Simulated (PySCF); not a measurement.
# CH₉ClSi₃: NMR shifts at several levels of theory

How much do the NMR shifts of CH₉ClSi₃ (`[SiH3][SiH]([SiH3])CCl`) depend on the level of theory, and what does each level cost?

Programs: PySCF 2.14.0, with density-fitted response routines of our own. Each step states its level of theory. These are calculated values for one molecule in the gas phase, unless marked as measured. Atoms count from 0, in the outputs and in this text.

## 1. The starting structure

14 atoms, charge 0, multiplicity 1; geometry from: GFN2-xTB. The atoms were then displaced at random by about 0.01 Å, so the start is not that level's minimum.

Bonds of the start (Å): Si0–Si1 2.30, Si1–Si2 2.31, Si1–C3 1.92, C3–Cl4 1.82, Si0–H5 1.48, Si0–H6 1.49, Si0–H7 1.45, Si1–H8 1.46, Si2–H9 1.48, Si2–H10 1.46, Si2–H11 1.48, C3–H12 1.04, C3–H13 1.10.

## 2. Relaxing the molecule at PBE0-D3(BJ)/def2-SVP

The job: settings as JSON, then the geometry in Å.

```
{"job": {"xc": "PBE0", "basis": "def2-SVP", "d3": "d3bj", "grid": 1, "shake": 0.01, "kind": "geom"}, "charge": 0, "multiplicity": 1}
Si    -1.983260     0.833900     0.203830
Si     0.040940     0.038540    -0.545620
Si     2.006060     0.981640     0.231330
C      0.135860    -1.827460    -0.100070
Cl    -1.407020    -2.619490    -0.665190
H     -3.100130     0.704440    -0.763000
H     -1.874390     2.293980     0.474410
H     -2.415930     0.228080     1.443300
H      0.081340     0.017230    -2.001740
H      2.036200     1.114320     1.710050
H      2.183300     2.330640    -0.294080
H      3.250880     0.246090    -0.096040
H      0.892960    -2.350070    -0.586850
H      0.146040    -2.006910     0.981900
```

Started as:

```
> OMP_NUM_THREADS=1 python probes_run.py task.json out
```

This one command runs all jobs of the session in turn.

Log:

```text
step   0  E = -1371.17040367  max force = 0.048355
step   1  E = -1371.17954094  max force = 0.009129
step   2  E = -1371.18017733  max force = 0.002248
step   3  E = -1371.18031719  max force = 0.001030
step   4  E = -1371.18037085  max force = 0.001279
step   5  E = -1371.18045816  max force = 0.000917
step   6  E = -1371.18050508  max force = 0.000619
step   7  E = -1371.18054133  max force = 0.000401
step   8  E = -1371.18056259  max force = 0.000572
step   9  E = -1371.18058001  max force = 0.000569
step  10  E = -1371.18059130  max force = 0.000476
step  11  E = -1371.18059740  max force = 0.000291
optimisation converged
```

Wall time 86 s (1 thread of Arm Neoverse V1, shared host); peak memory 0.51 GiB.

The steps of the relaxation:

| step | energy from step 0 (eV) | largest force component (eV/Å) |
| --- | --- | --- |
| 0 | 0.0000 | 2.4865 |
| 1 | -0.2486 | 0.4694 |
| 2 | -0.2660 | 0.1156 |
| 3 | -0.2698 | 0.0530 |
| 4 | -0.2712 | 0.0658 |
| 5 | -0.2736 | 0.0472 |
| 6 | -0.2749 | 0.0318 |
| 7 | -0.2759 | 0.0206 |
| 8 | -0.2764 | 0.0294 |
| 9 | -0.2769 | 0.0293 |
| 10 | -0.2772 | 0.0245 |
| 11 | -0.2774 | 0.0150 |

Close pairs (by a distance rule), those that changed most:

| bond | before (Å) | after (Å) | change (Å) |
| --- | --- | --- | --- |
| C3–H12 | 1.041 | 1.099 | +0.059 |
| Si0–H7 | 1.446 | 1.496 | +0.050 |
| Si0–Si1 | 2.300 | 2.346 | +0.045 |
| Si1–H8 | 1.457 | 1.496 | +0.039 |
| Si2–H10 | 1.459 | 1.495 | +0.037 |
| Si1–Si2 | 2.314 | 2.348 | +0.034 |
| C3–Cl4 | 1.824 | 1.793 | -0.031 |
| Si1–C3 | 1.921 | 1.904 | -0.016 |

The final coordinates are the input of the step that follows.

| at the end point | value |
| --- | --- |
| point group (found at 0.08 Å tolerance) | C1 |
| rotational constants (GHz, main isotopes) | 2.253, 1.062, 0.770 |
| dipole moment (D) | 1.38 |

## 3. Shielding tensors: PBE0/6-31G*

The job: settings as JSON, then the geometry in Å.

```
{"job": {"kind": "nmr", "xc": "PBE0", "basis": "6-31G*", "pop": true}, "charge": 0, "multiplicity": 1}
Si    -1.874641     0.960511     0.175280
Si     0.082532    -0.047811    -0.633566
Si     1.969663     0.953376     0.340824
C      0.021774    -1.890884    -0.158322
Cl    -1.531923    -2.603879    -0.700221
H     -3.070224     0.584957    -0.635062
H     -1.723772     2.449117     0.156022
H     -2.074542     0.524952     1.592596
H      0.159637     0.061009    -2.123874
H      1.843584     0.905716     1.831307
H      2.065781     2.382737    -0.087038
H      3.227967     0.244429    -0.051366
H      0.836383    -2.463688    -0.624090
H      0.087098    -2.024153     0.931442
```

With the program's defaults for keys left out, this is: GIAO PBE0/6-31G* NMR shielding, non-relativistic, gas phase.

Log:

```text
coarse grid: 13168 points
cycle   1  E = -1371.5938444577  dE = -1.140e-01  |g| = 1.898e-01  |ddm| = 3.141e+00
cycle   2  E = -1371.5992936578  dE = -5.449e-03  |g| = 1.478e-01  |ddm| = 5.899e-01
cycle   3  E = -1371.6064550743  dE = -7.161e-03  |g| = 2.801e-02  |ddm| = 2.959e-01
cycle   4  E = -1371.6066522336  dE = -1.972e-04  |g| = 1.388e-02  |ddm| = 4.572e-02
cycle   5  E = -1371.6067023269  dE = -5.009e-05  |g| = 3.331e-03  |ddm| = 1.547e-02
cycle   6  E = -1371.6067055331  dE = -3.206e-06  |g| = 3.949e-04  |ddm| = 4.256e-03
final grid: 107080 points
cycle   7  E = -1371.5393860185  dE = -6.302e-06  |g| = 4.512e-03  |ddm| = 1.209e-02
cycle   8  E = -1371.5393818576  dE =  4.161e-06  |g| = 6.024e-03  |ddm| = 9.879e-03
cycle   9  E = -1371.5393915833  dE = -9.726e-06  |g| = 4.554e-04  |ddm| = 5.735e-03
cycle  10  E = -1371.5393916494  dE = -6.611e-08  |g| = 6.053e-05  |ddm| = 8.106e-04
cycle  11  E = -1371.5393916505  dE = -1.070e-09  |g| = 1.869e-05  |ddm| = 1.038e-04
cycle  12  E = -1371.5393916506  dE = -1.371e-10  |g| = 2.466e-06  |ddm| = 3.166e-05
converged SCF energy = -1371.5393916506

GIAO shielding tensors (ppm)
atom      isotropic    diamagn.    paramagn.     s11        s22        s33       span
  0 Si     488.570     881.511    -392.942    486.572    489.071    490.066      3.494
  1 Si     456.943     881.648    -424.705    420.696    443.858    506.275     85.578
  2 Si     492.278     881.961    -389.683    490.884    491.722    494.228      3.344
  3 C      166.302     251.570     -85.268    143.687    154.215    201.004     57.317
  4 Cl     890.877    1145.414    -254.536    782.006    805.082   1085.543    303.537
  5 H       27.937      28.706      -0.769     24.092     26.748     32.971      8.879
  6 H       28.410      29.419      -1.008     24.932     26.478     33.821      8.889
  7 H       28.170      29.718      -1.548     25.229     26.357     32.926      7.697
  8 H       27.707      29.862      -2.155     24.568     25.967     32.585      8.017
  9 H       28.338      30.025      -1.687     25.058     26.855     33.101      8.043
 10 H       28.323      29.338      -1.014     25.017     26.245     33.708      8.691
 11 H       28.309      29.282      -0.973     24.849     26.317     33.761      8.912
 12 H       29.036      29.662      -0.626     22.547     28.969     35.593     13.046
 13 H       29.362      30.637      -1.275     23.636     29.222     35.227     11.591
```

It took 11 s on 1 thread of Arm Neoverse V1, shared host; peak memory 0.59 GiB.

Shifts follow as δ = σ(reference) − σ, with reference shieldings (ppm) from runs at the same level and on the same kind of geometry: ¹H TMS 31.96, ¹³C TMS 194.1, ²⁹Si TMS 418.1, ³⁵Cl HCl 930. The references are single molecules in the gas phase. Atoms listed in one row are averaged.

| atoms | environment | σ (ppm) | δ (ppm) |
| --- | --- | --- | --- |
| C3 | sp3 CH2 bonded to Cl and Si | 166.3 | 27.8 |
| H8 | hydrogen on a silicon bonded to C, 2 Si | 27.71 | 4.26 |
| H5, H6, H7, H9, H10, H11 | hydrogen on a silicon bonded to Si | 28.25 | 3.72 |
| H12, H13 | hydrogen on an sp3 CH2 bonded to Cl and Si | 29.20 | 2.76 |
| Si1 | silicon bonded to C, 2 Si, H | 456.9 | -38.8 |
| Si0, Si2 | silicon bonded to Si, 3 H | 490.4 | -72.3 |
| Cl4 | chlorine bonded to C | 891 | 39 |

Charges from the same density, by scheme (e):

| atoms | Mulliken | IAO | Hirshfeld | ESP fit |
| --- | --- | --- | --- | --- |
| Si0, Si2 | 0.15 | 0.26 | 0.19 | 0.05 |
| Si1 | 0.20 | 0.32 | 0.14 | 0.30 |
| C3 | -0.65 | -0.50 | -0.10 | -0.53 |
| Cl4 | -0.05 | -0.10 | -0.08 | -0.10 |

Mayer bond orders: Si0–Si1 0.90, Si1–Si2 0.89, Si1–C3 0.90, C3–Cl4 0.96.

## 4. Nuclear shieldings: PBE0/6-311+G(2d,p)

Same as in step 3 but for these lines:

```diff
@@ -1,2 +1,2 @@
-{"job": {"kind": "nmr", "xc": "PBE0", "basis": "6-31G*", "pop": true}, "charge": 0, "multiplicity": 1}
+{"job": {"kind": "nmr", "xc": "PBE0", "basis": "6-311+G(2d,p)", "pop": true}, "charge": 0, "multiplicity": 1}
 Si    -1.874641     0.960511     0.175280
```

With the program's defaults for keys left out, this is: GIAO PBE0/6-311+G(2d,p) NMR shielding, non-relativistic, gas phase.

Log:

```text
coarse grid: 13168 points
cycle   1  E = -1371.6409023719  dE = -1.620e-01  |g| = 2.676e-01  |ddm| = 2.919e+00
cycle   2  E = -1371.6461539457  dE = -5.252e-03  |g| = 1.766e-01  |ddm| = 6.549e-01
cycle   3  E = -1371.6530986631  dE = -6.945e-03  |g| = 5.428e-02  |ddm| = 3.880e-01
cycle   4  E = -1371.6538404238  dE = -7.418e-04  |g| = 1.620e-02  |ddm| = 9.185e-02
cycle   5  E = -1371.6539008011  dE = -6.038e-05  |g| = 5.556e-03  |ddm| = 1.803e-02
cycle   6  E = -1371.6539088790  dE = -8.078e-06  |g| = 1.159e-03  |ddm| = 6.586e-03
final grid: 107080 points
cycle   7  E = -1371.6682844951  dE = -2.273e-05  |g| = 5.080e-03  |ddm| = 4.389e-02
cycle   8  E = -1371.6682789641  dE =  5.531e-06  |g| = 6.792e-03  |ddm| = 1.045e-02
cycle   9  E = -1371.6682908911  dE = -1.193e-05  |g| = 7.073e-04  |ddm| = 6.045e-03
cycle  10  E = -1371.6682910164  dE = -1.252e-07  |g| = 1.126e-04  |ddm| = 1.154e-03
cycle  11  E = -1371.6682910196  dE = -3.273e-09  |g| = 3.824e-05  |ddm| = 2.245e-04
cycle  12  E = -1371.6682910201  dE = -4.602e-10  |g| = 4.426e-06  |ddm| = 6.655e-05
converged SCF energy = -1371.6682910201

GIAO shielding tensors (ppm)
atom      isotropic    diamagn.    paramagn.     s11        s22        s33       span
  0 Si     449.202     881.959    -432.757    444.645    447.929    455.031     10.386
  1 Si     408.754     882.442    -473.688    370.941    390.907    464.414     93.473
  2 Si     452.258     881.846    -429.588    447.766    450.207    458.800     11.034
  3 C      154.155     247.953     -93.798    130.941    139.930    191.596     60.655
  4 Cl     871.801    1144.842    -273.041    756.704    782.522   1076.177    319.473
  5 H       27.292      28.977      -1.685     23.659     26.111     32.105      8.446
  6 H       27.751      29.646      -1.895     24.421     25.830     33.001      8.580
  7 H       27.675      29.825      -2.150     24.903     25.821     32.301      7.397
  8 H       27.028      29.797      -2.769     24.094     25.519     31.471      7.377
  9 H       27.767      29.683      -1.916     24.705     26.203     32.394      7.689
 10 H       27.698      29.290      -1.592     24.521     25.579     32.994      8.473
 11 H       27.643      28.870      -1.227     24.326     25.641     32.963      8.637
 12 H       28.243      30.390      -2.146     22.013     28.264     34.454     12.441
 13 H       28.520      31.260      -2.740     22.993     28.251     34.318     11.325
```

It took 27 s on 1 thread of Arm Neoverse V1, shared host; peak memory 0.98 GiB.

Key values: δ C3 32.3, Si1 -64.3, Si0 -106.3, Cl4 76, H8 4.48, H5 3.87 ppm (means over like atoms).

## 5. Shielding tensors: PBE0/def2-SVP

Same as in step 4 but for these lines:

```diff
@@ -1,2 +1,2 @@
-{"job": {"kind": "nmr", "xc": "PBE0", "basis": "6-311+G(2d,p)", "pop": true}, "charge": 0, "multiplicity": 1}
+{"job": {"kind": "nmr", "xc": "PBE0", "basis": "def2-SVP", "pop": true}, "charge": 0, "multiplicity": 1}
 Si    -1.874641     0.960511     0.175280
```

With the program's defaults for keys left out, this is: GIAO PBE0/def2-SVP NMR shielding, non-relativistic, gas phase.

Log:

```text
coarse grid: 13168 points
cycle   1  E = -1370.9969302564  dE = -1.485e-01  |g| = 1.972e-01  |ddm| = 3.377e+00
cycle   2  E = -1371.0020872172  dE = -5.157e-03  |g| = 1.537e-01  |ddm| = 5.970e-01
cycle   3  E = -1371.0091364124  dE = -7.049e-03  |g| = 3.635e-02  |ddm| = 3.177e-01
cycle   4  E = -1371.0094626980  dE = -3.263e-04  |g| = 1.644e-02  |ddm| = 5.389e-02
cycle   5  E = -1371.0095346403  dE = -7.194e-05  |g| = 2.924e-03  |ddm| = 1.774e-02
cycle   6  E = -1371.0095373396  dE = -2.699e-06  |g| = 5.324e-04  |ddm| = 4.323e-03
final grid: 107080 points
cycle   7  E = -1371.1669057589  dE = -8.475e-06  |g| = 4.097e-03  |ddm| = 1.671e-02
cycle   8  E = -1371.1669023873  dE =  3.372e-06  |g| = 5.412e-03  |ddm| = 8.945e-03
cycle   9  E = -1371.1669102087  dE = -7.821e-06  |g| = 5.166e-04  |ddm| = 5.149e-03
cycle  10  E = -1371.1669102855  dE = -7.677e-08  |g| = 4.949e-05  |ddm| = 8.951e-04
cycle  11  E = -1371.1669102862  dE = -7.244e-10  |g| = 2.078e-05  |ddm| = 1.027e-04
converged SCF energy = -1371.1669102862

GIAO shielding tensors (ppm)
atom      isotropic    diamagn.    paramagn.     s11        s22        s33       span
  0 Si     505.233     879.930    -374.697    497.245    499.792    518.661     21.416
  1 Si     474.403     882.134    -407.731    431.287    459.792    532.130    100.843
  2 Si     508.860     880.254    -371.394    501.291    502.847    522.442     21.151
  3 C      165.457     249.156     -83.700    142.738    151.863    201.769     59.031
  4 Cl     909.033    1145.774    -236.740    807.090    832.491   1087.520    280.430
  5 H       27.424      28.470      -1.046     23.547     26.153     32.573      9.025
  6 H       27.947      29.164      -1.217     24.517     25.961     33.365      8.848
  7 H       27.848      29.443      -1.595     24.930     25.968     32.646      7.716
  8 H       27.245      29.969      -2.724     24.208     25.516     32.011      7.803
  9 H       27.935      29.612      -1.677     24.765     26.353     32.687      7.922
 10 H       27.865      28.991      -1.126     24.574     25.675     33.347      8.773
 11 H       27.768      28.883      -1.115     24.291     25.707     33.305      9.013
 12 H       28.521      29.893      -1.372     22.109     28.348     35.107     12.998
 13 H       28.823      31.109      -2.286     23.125     28.509     34.835     11.710
```

It took 12 s on 1 thread of Arm Neoverse V1, shared host; peak memory 0.71 GiB.

Key values: δ C3 28.3, Si1 -67.2, Si0 -99.9, Cl4 59, H8 4.10, H5 3.54 ppm (means over like atoms).

## 6. NMR shieldings: PBE0/def2-TZVP

Same as in step 5 but for these lines:

```diff
@@ -1,2 +1,2 @@
-{"job": {"kind": "nmr", "xc": "PBE0", "basis": "def2-SVP", "pop": true}, "charge": 0, "multiplicity": 1}
+{"job": {"kind": "nmr", "xc": "PBE0", "basis": "def2-TZVP", "pop": true}, "charge": 0, "multiplicity": 1}
 Si    -1.874641     0.960511     0.175280
```

With the program's defaults for keys left out, this is: GIAO PBE0/def2-TZVP NMR shielding, non-relativistic, gas phase.

Log:

```text
coarse grid: 13168 points
cycle   1  E = -1371.6630891504  dE = -1.353e-01  |g| = 2.315e-01  |ddm| = 2.643e+00
cycle   2  E = -1371.6687377648  dE = -5.649e-03  |g| = 1.715e-01  |ddm| = 4.079e-01
cycle   3  E = -1371.6758116136  dE = -7.074e-03  |g| = 4.380e-02  |ddm| = 2.156e-01
cycle   4  E = -1371.6762357832  dE = -4.242e-04  |g| = 1.445e-02  |ddm| = 4.248e-02
cycle   5  E = -1371.6762833373  dE = -4.755e-05  |g| = 5.532e-03  |ddm| = 1.292e-02
cycle   6  E = -1371.6762911505  dE = -7.813e-06  |g| = 1.290e-03  |ddm| = 4.243e-03
final grid: 107080 points
cycle   7  E = -1371.6727555589  dE = -2.055e-05  |g| = 5.638e-03  |ddm| = 2.263e-02
cycle   8  E = -1371.6727495084  dE =  6.051e-06  |g| = 7.206e-03  |ddm| = 8.413e-03
cycle   9  E = -1371.6727625962  dE = -1.309e-05  |g| = 9.345e-04  |ddm| = 4.962e-03
cycle  10  E = -1371.6727627914  dE = -1.952e-07  |g| = 1.441e-04  |ddm| = 8.094e-04
cycle  11  E = -1371.6727627972  dE = -5.896e-09  |g| = 3.956e-05  |ddm| = 1.737e-04
cycle  12  E = -1371.6727627978  dE = -5.061e-10  |g| = 6.529e-06  |ddm| = 3.814e-05
converged SCF energy = -1371.6727627978

GIAO shielding tensors (ppm)
atom      isotropic    diamagn.    paramagn.     s11        s22        s33       span
  0 Si     439.030     880.498    -441.468    434.981    437.516    444.594      9.614
  1 Si     398.724     878.826    -480.103    359.299    380.331    456.541     97.241
  2 Si     441.968     880.570    -438.602    437.577    439.803    448.524     10.947
  3 C      155.313     243.603     -88.290    133.130    140.700    192.110     58.980
  4 Cl     860.654    1144.820    -284.166    739.677    766.195   1076.091    336.415
  5 H       27.277      28.876      -1.599     23.712     26.094     32.025      8.313
  6 H       27.710      29.391      -1.681     24.445     25.785     32.901      8.456
  7 H       27.683      29.661      -1.979     24.976     25.842     32.231      7.255
  8 H       26.999      29.619      -2.621     24.122     25.483     31.391      7.269
  9 H       27.757      29.780      -2.024     24.778     26.205     32.287      7.508
 10 H       27.650      29.206      -1.555     24.533     25.534     32.883      8.350
 11 H       27.614      29.058      -1.444     24.370     25.615     32.855      8.485
 12 H       28.284      28.509      -0.225     22.107     28.230     34.516     12.410
 13 H       28.582      29.516      -0.934     23.095     28.216     34.434     11.339
```

Run time: 30 s. Hardware: 1 thread of Arm Neoverse V1, shared host; peak memory 1 GiB.

Key values: δ C3 31.3, Si1 -67.2, Si0 -108.9, Cl4 72, H8 4.48, H5 3.87 ppm (means over like atoms).

## 7. NMR shieldings: PBE0/cc-pVDZ

Same as in step 6 but for these lines:

```diff
@@ -1,2 +1,2 @@
-{"job": {"kind": "nmr", "xc": "PBE0", "basis": "def2-TZVP", "pop": true}, "charge": 0, "multiplicity": 1}
+{"job": {"kind": "nmr", "xc": "PBE0", "basis": "cc-pVDZ", "pop": true}, "charge": 0, "multiplicity": 1}
 Si    -1.874641     0.960511     0.175280
```

With the program's defaults for keys left out, this is: GIAO PBE0/cc-pVDZ NMR shielding, non-relativistic, gas phase.

Log:

```text
coarse grid: 13168 points
cycle   1  E = -1371.5795250345  dE = -6.494e-02  |g| = 1.937e-01  |ddm| = 6.137e+00
cycle   2  E = -1371.5843065179  dE = -4.781e-03  |g| = 1.567e-01  |ddm| = 9.304e-01
cycle   3  E = -1371.5919953777  dE = -7.689e-03  |g| = 3.329e-02  |ddm| = 4.378e-01
cycle   4  E = -1371.5922748499  dE = -2.795e-04  |g| = 1.577e-02  |ddm| = 8.781e-02
cycle   5  E = -1371.5923406176  dE = -6.577e-05  |g| = 3.304e-03  |ddm| = 3.125e-02
cycle   6  E = -1371.5923440418  dE = -3.424e-06  |g| = 5.036e-04  |ddm| = 6.741e-03
final grid: 107080 points
cycle   7  E = -1371.6163895283  dE = -4.849e-06  |g| = 4.584e-03  |ddm| = 3.020e-02
cycle   8  E = -1371.6163846903  dE =  4.838e-06  |g| = 6.240e-03  |ddm| = 1.810e-02
cycle   9  E = -1371.6163951200  dE = -1.043e-05  |g| = 5.099e-04  |ddm| = 1.025e-02
cycle  10  E = -1371.6163952009  dE = -8.093e-08  |g| = 5.861e-05  |ddm| = 1.238e-03
cycle  11  E = -1371.6163952019  dE = -1.003e-09  |g| = 1.937e-05  |ddm| = 1.778e-04
cycle  12  E = -1371.6163952021  dE = -1.380e-10  |g| = 2.947e-06  |ddm| = 5.791e-05
converged SCF energy = -1371.6163952021

GIAO shielding tensors (ppm)
atom      isotropic    diamagn.    paramagn.     s11        s22        s33       span
  0 Si     509.033     881.947    -372.914    502.431    508.177    516.491     14.060
  1 Si     471.829     883.967    -412.137    434.912    458.421    522.155     87.243
  2 Si     512.102     882.379    -370.277    506.925    510.097    519.284     12.359
  3 C      165.071     246.042     -80.971    140.182    151.749    203.282     63.100
  4 Cl     898.382    1146.037    -247.655    794.440    814.319   1086.388    291.949
  5 H       27.376      28.532      -1.156     23.513     25.965     32.649      9.136
  6 H       27.869      29.224      -1.355     24.332     25.818     33.458      9.126
  7 H       27.789      29.511      -1.722     24.840     25.763     32.766      7.926
  8 H       27.169      29.663      -2.494     24.033     25.468     32.006      7.973
  9 H       27.874      29.768      -1.894     24.624     26.172     32.827      8.203
 10 H       27.802      29.103      -1.301     24.446     25.531     33.428      8.982
 11 H       27.721      28.986      -1.265     24.202     25.534     33.427      9.225
 12 H       28.230      29.298      -1.068     21.970     28.172     34.546     12.576
 13 H       28.532      30.418      -1.886     22.912     28.322     34.361     11.449
```

It took 14 s on 1 thread of Arm Neoverse V1, shared host; peak memory 0.73 GiB.

Key values: δ C3 31.7, Si1 -53.2, Si0 -92.0, Cl4 62, H8 4.12, H5 3.55 ppm (means over like atoms).

[end of part 1 of 2]
